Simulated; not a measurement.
**Al started on a Cu site in zincblende CuI, 64 atoms, charge 0**

How does the host give way around this defect, and what happens to the levels at the gap? The levels of theory are PBEsol, HSE06 and r²SCAN.

Method: density functional theory, PAW datasets, plane waves.

**1. Starting point**

64 atoms (31 Cu, 1 Al, 32 I); a = 11.882 Å, b = 11.882 Å, c = 11.882 Å, α = 90.00°, β = 90.00°, γ = 90.00°. All atoms were shaken off their sites by about 0.02 Å along each axis. Defect site 1: (0.500, 0.500, 0.500).

Steps to follow: (2) PBEsol relaxation at the single k point (¼, ¼, ¼), on 1 × NVIDIA GB200 with 8 threads of Arm Neoverse-V2; (3) HSE06 single point at the single k point (¼, ¼, ¼), on 1 × NVIDIA GB200 with 8 threads of Arm Neoverse-V2; (4) r²SCAN single point at the single k point (¼, ¼, ¼), on 1 × NVIDIA GB200 with 8 threads of Arm Neoverse-V2.

**2. Relaxing the atoms with PBEsol**

File in.yaml:

```yaml
crystal:
  lattice:
    - [11.881670, 0.000000, 0.000000]
    - [0.000000, 11.881670, 0.000000]
    - [0.000000, 0.000000, 11.881670]
  atoms:
    - { symbol: Cu, position: [0.000854, 0.998053, 0.999249] }
    - { symbol: Cu, position: [0.998265, 0.003585, 0.501299] }
    - { symbol: Cu, position: [0.001886, 0.496951, 0.000882] }
    - { symbol: Cu, position: [0.999640, 0.500480, 0.499255] }
    - { symbol: Cu, position: [0.496475, 0.001224, 0.996492] }
    - { symbol: Cu, position: [0.501511, 0.001280, 0.498679] }
    - { symbol: Cu, position: [0.502578, 0.500069, 0.999814] }
    - { symbol: Cu, position: [0.251006, 0.248847, 0.999998] }
    - { symbol: Cu, position: [0.249383, 0.251530, 0.502082] }
    - { symbol: Cu, position: [0.249293, 0.754458, 0.000234] }
    - { symbol: Cu, position: [0.249672, 0.747324, 0.501765] }
    - { symbol: Cu, position: [0.750938, 0.249778, 0.001371] }
    - { symbol: Cu, position: [0.748874, 0.250480, 0.499788] }
    - { symbol: Cu, position: [0.749626, 0.747529, 0.999084] }
    - { symbol: Cu, position: [0.750009, 0.751711, 0.502552] }
    - { symbol: Cu, position: [0.251056, 0.000696, 0.251191] }
    - { symbol: Cu, position: [0.252499, 0.000410, 0.748977] }
    - { symbol: Cu, position: [0.247673, 0.501105, 0.252415] }
    - { symbol: Cu, position: [0.250803, 0.497038, 0.750264] }
    - { symbol: Cu, position: [0.753587, 0.997032, 0.248086] }
    - { symbol: Cu, position: [0.750649, 0.998476, 0.750915] }
    - { symbol: Cu, position: [0.750234, 0.498757, 0.249506] }
    - { symbol: Cu, position: [0.753221, 0.501288, 0.750314] }
    - { symbol: Cu, position: [0.999426, 0.249993, 0.252761] }
    - { symbol: Cu, position: [0.002574, 0.252404, 0.749692] }
    - { symbol: Cu, position: [0.003806, 0.750192, 0.249756] }
    - { symbol: Cu, position: [0.001013, 0.748776, 0.751089] }
    - { symbol: Cu, position: [0.500774, 0.247079, 0.249249] }
    - { symbol: Cu, position: [0.497982, 0.250698, 0.748013] }
    - { symbol: Cu, position: [0.500215, 0.752287, 0.249777] }
    - { symbol: Cu, position: [0.498692, 0.750120, 0.749006] }
    - { symbol: Al, position: [0.501617, 0.498624, 0.500807] }
    - { symbol: I, position: [0.125451, 0.125870, 0.122575] }
    - { symbol: I, position: [0.125691, 0.123644, 0.625497] }
    - { symbol: I, position: [0.122069, 0.624580, 0.125143] }
    - { symbol: I, position: [0.127460, 0.626466, 0.624290] }
    - { symbol: I, position: [0.624610, 0.123014, 0.125674] }
    - { symbol: I, position: [0.622814, 0.123241, 0.625359] }
    - { symbol: I, position: [0.623851, 0.624191, 0.125338] }
    - { symbol: I, position: [0.628403, 0.626174, 0.629552] }
    - { symbol: I, position: [0.377064, 0.373100, 0.125058] }
    - { symbol: I, position: [0.376309, 0.374821, 0.623151] }
    - { symbol: I, position: [0.373011, 0.874784, 0.121950] }
    - { symbol: I, position: [0.375726, 0.873385, 0.622839] }
    - { symbol: I, position: [0.873393, 0.375478, 0.126446] }
    - { symbol: I, position: [0.873331, 0.376169, 0.627725] }
    - { symbol: I, position: [0.874145, 0.876987, 0.124614] }
    - { symbol: I, position: [0.875192, 0.876620, 0.628127] }
    - { symbol: I, position: [0.375860, 0.126196, 0.374907] }
    - { symbol: I, position: [0.376895, 0.126442, 0.875876] }
    - { symbol: I, position: [0.374299, 0.621980, 0.377105] }
    - { symbol: I, position: [0.374322, 0.624462, 0.878430] }
    - { symbol: I, position: [0.875062, 0.124653, 0.372884] }
    - { symbol: I, position: [0.875440, 0.124029, 0.876329] }
    - { symbol: I, position: [0.877006, 0.629078, 0.375423] }
    - { symbol: I, position: [0.874088, 0.624336, 0.872262] }
    - { symbol: I, position: [0.124059, 0.375274, 0.373438] }
    - { symbol: I, position: [0.125761, 0.375459, 0.873760] }
    - { symbol: I, position: [0.127509, 0.872842, 0.372643] }
    - { symbol: I, position: [0.125736, 0.873822, 0.875043] }
    - { symbol: I, position: [0.624553, 0.374343, 0.373581] }
    - { symbol: I, position: [0.625023, 0.374863, 0.873611] }
    - { symbol: I, position: [0.623005, 0.877929, 0.373900] }
    - { symbol: I, position: [0.625874, 0.874791, 0.874502] }
  symmetry: { detect: false }
kpoints:
  mp_grid: { grid: [1, 1, 1], shift: [0.25, 0.25, 0.25] }
hamiltonian:
  xc: pbesol
scf:
  occupations: { method: fermi_dirac, width: 0.01 }
relax:
  f_tol: 0.03
  max_steps: 80
  escape_saddle: false
  adjacent_minimum: "off"
output:
  forces: true
  eigenvalues: true
  populations: true
```

Command:

```bash
dft run in.yaml --threads 8 --pin off --max-ram 118750MiB --runs-dir r --events-out ev --progress --plain --backend cuda --devices 0, --max-vram 170GiB
```

The runs that follow: Single point with HSE06; r²SCAN single point.

Q: Predict the outcome of this session. Wanted: for each run, top filled to lowest empty.

The runs gave:

```
             level         time  top filled to lowest empty (eV)
PBEsol, relaxation   19 s (GPU)                             1.68
             HSE06   65 s (GPU)                             2.69
            r²SCAN  6.9 s (GPU)                             1.99
```

| quantity | value |
| --- | --- |
| relaxation | 16 recorded steps, 2.72 eV gained |
| largest shift | 2.30 Å (Al32) |

**What this shows.** The relaxation lowers the energy by 2.72 eV; the largest shift is 2.30 Å (Al32). At the same k points, PBEsol gives a spacing 1.02 eV smaller and r²SCAN gives a spacing 0.70 eV smaller than the 2.69 eV of HSE06. In a defect cell this spacing can involve defect levels, so it need not be the gap. The price of HSE06 is about 9.5 times the time of r²SCAN here. No spin–orbit coupling is included; with elements this heavy it would shift the edges.
